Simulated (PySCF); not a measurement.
# CH4ClFOSi2 (SMILES F[Si]1(Cl)CO[SiH2]1): B3LYP/6-31G(d) (spherical functions)

What is the vertical singlet–triplet gap of CH4ClFOSi2 at B3LYP/6-31G* (spherical functions)? Input form: a Python script.

The calculation is run with PySCF 2.14.0.

9 further runs of the same task are left out: 4 that didn't finish, 5 set aside as unsound or not needed.

### Step 1. The structure to begin with

The species is CH4ClFOSi2 (10 atoms), meant as a singlet with charge 0. As SMILES, `F[Si]1(Cl)CO[SiH2]1`. Geometry: relaxed at PBE0-D4/def2-TZVP.

Bond lengths: F1–Si2 1.593 Å, Si2–Cl3 2.044 Å, Si2–C4 1.904 Å, C4–O5 1.445 Å, Si2–Si6 2.322 Å, O5–Si6 1.675 Å, C4–H7 1.095 Å, C4–H8 1.093 Å, Si6–H9 1.487 Å, Si6–H10 1.486 Å. Some angles: F1–Si2–Cl3 106.6°, F1–Si2–C4 115.1°, F1–Si2–Si6 122.6°, Cl3–Si2–C4 114.7°, Cl3–Si2–Si6 120.7°, C4–Si2–Si6 73.9°, Si2–C4–O5 98.2°, C4–O5–Si6 110.3°, Si2–Si6–O5 77.4°, Si2–C4–H7 114.2°.

### Step 2. The energy at B3LYP/6-31G(d) (spherical functions)

Input file calc.py:

```python
from pyscf import gto, dft

mol = gto.M(
    atom=[
    ('F', (-0.483000, -1.805300, 1.639300)),
    ('Si', (0.350000, -0.911700, 0.616200)),
    ('Cl', (2.171000, -1.815200, 0.402300)),
    ('C', (-0.537900, -0.516200, -1.021200)),
    ('O', (-0.487400, 0.925300, -0.939200)),
    ('Si', (0.156800, 1.400700, 0.532300)),
    ('H', (-1.578100, -0.854400, -1.061300)),
    ('H', (-0.026400, -0.852000, -1.926700)),
    ('H', (-0.831200, 2.105800, 1.391800)),
    ('H', (1.349300, 2.271700, 0.369100)),
],
    charge=0,
    basis='6-31g*',
    verbose=3,
    spin=0,
    max_memory=1860,
)

calc0 = dft.RKS(mol, xc='b3lyp')
calc0.conv_tol = 1e-10
calc0.grids.level = 5
calc0.kernel()
if not calc0.converged:
    calc0 = calc0.newton().run(calc0.mo_coeff, calc0.mo_occ)

e_final = calc0.e_tot
print(f'total energy: {e_final:.8f} hartree')
```

On the command line:

```
$ OMP_NUM_THREADS=1 python calc.py
```

Standard output:

```text
converged SCF energy = -1254.86191236626
total energy: -1254.86191237 hartree
```

It took 34 s on 1 thread of Arm Neoverse V2, shared host; peak memory 0.57 GiB.

### Step 3. The triplet at the same level

Input file run.py:

```python
from pyscf import gto, dft

mol = gto.M(
    atom='''
F   -0.483000  -1.805300   1.639300
Si   0.350000  -0.911700   0.616200
Cl   2.171000  -1.815200   0.402300
C   -0.537900  -0.516200  -1.021200
O   -0.487400   0.925300  -0.939200
Si   0.156800   1.400700   0.532300
H   -1.578100  -0.854400  -1.061300
H   -0.026400  -0.852000  -1.926700
H   -0.831200   2.105800   1.391800
H    1.349300   2.271700   0.369100
''',
    basis='6-31g*',
    max_memory=1860,
    verbose=3,
    spin=2,
    charge=0,
)

mf = dft.UKS(mol, xc='b3lyp')
mf.conv_tol = 1e-10
mf.grids.level = 5
mf.kernel()
if not mf.converged:
    mf = mf.newton().run(mf.mo_coeff, mf.mo_occ)

e_tot = mf.e_tot
print(f'total energy: {e_tot:.8f} hartree')
```

On the command line:

```
$ OMP_NUM_THREADS=1 python run.py
```

Standard output:

```text
WARN: HOMO -0.0623605462781192 >= LUMO -0.28109435729692

WARN: HOMO -0.0983459775859385 >= LUMO -0.129937190586001

WARN: HOMO -0.0922731294136225 >= LUMO -0.249529091718962

WARN: HOMO -0.0790463495901341 >= LUMO -0.240715455665018

WARN: HOMO -0.0902995520527399 >= LUMO -0.242880667214135

WARN: HOMO -0.0895787609306926 >= LUMO -0.236636132879321

WARN: HOMO -0.0896367854103088 >= LUMO -0.234804903800342

WARN: HOMO -0.0912798262943086 >= LUMO -0.23432557868331

WARN: HOMO -0.0918230065511763 >= LUMO -0.232864170622935

WARN: HOMO -0.0918263157262769 >= LUMO -0.231742829414378

WARN: HOMO -0.0920516717223339 >= LUMO -0.231553025908596

WARN: HOMO -0.091859935761776 >= LUMO -0.231338572761751

WARN: HOMO -0.0918145591790189 >= LUMO -0.231406712059197

WARN: HOMO -0.0919211276711929 >= LUMO -0.231350450969682

WARN: HOMO -0.0919214031936662 >= LUMO -0.231341646117143

WARN: HOMO -0.0919076257557911 >= LUMO -0.231350998400462

WARN: HOMO -0.091904695922389 >= LUMO -0.231359074039402

WARN: HOMO -0.0919137522455493 >= LUMO -0.231362684190961

WARN: HOMO -0.0919131907627317 >= LUMO -0.231359245203425

WARN: HOMO -0.0919129608849585 >= LUMO -0.231360216688192

WARN: HOMO -0.09191257337765 >= LUMO -0.231357903692805

WARN: HOMO -0.0919124135145082 >= LUMO -0.231358064853126

WARN: HOMO -0.0919121446397799 >= LUMO -0.23135753269657

converged SCF energy = -1254.66019021198  <S^2> = 2.0032661  2S+1 = 3.0021766
total energy: -1254.66019021 hartree
```

Wall time 1.9 min (1 thread of Arm Neoverse V2, shared host); peak memory 0.59 GiB.

### Step 4. What came out

At B3LYP/6-31G* (spherical functions):

| quantity | value |
| --- | --- |
| singlet: total energy | -1254.86191 Eh |
| singlet: dipole moment | 0.59 D |
| singlet: HOMO energy | -7.71 eV |
| singlet: LUMO energy | -0.65 eV |
| singlet: HOMO–LUMO gap | 7.07 eV |
| triplet: total energy | -1254.66019 Eh |
| triplet: dipole moment | 1.07 D |
| triplet: HOMO energy (highest over α and β) | -2.50 eV |
| triplet: ⟨S²⟩ | 2.003 |
| vertical energy of the triplet above the singlet | 5.489 eV |

What this shows: At this shape the triplet lies 5.49 eV (127 kcal/mol) above the singlet. Mulliken charges (singlet) run from -0.56 on O5 to +0.69 on Si2.
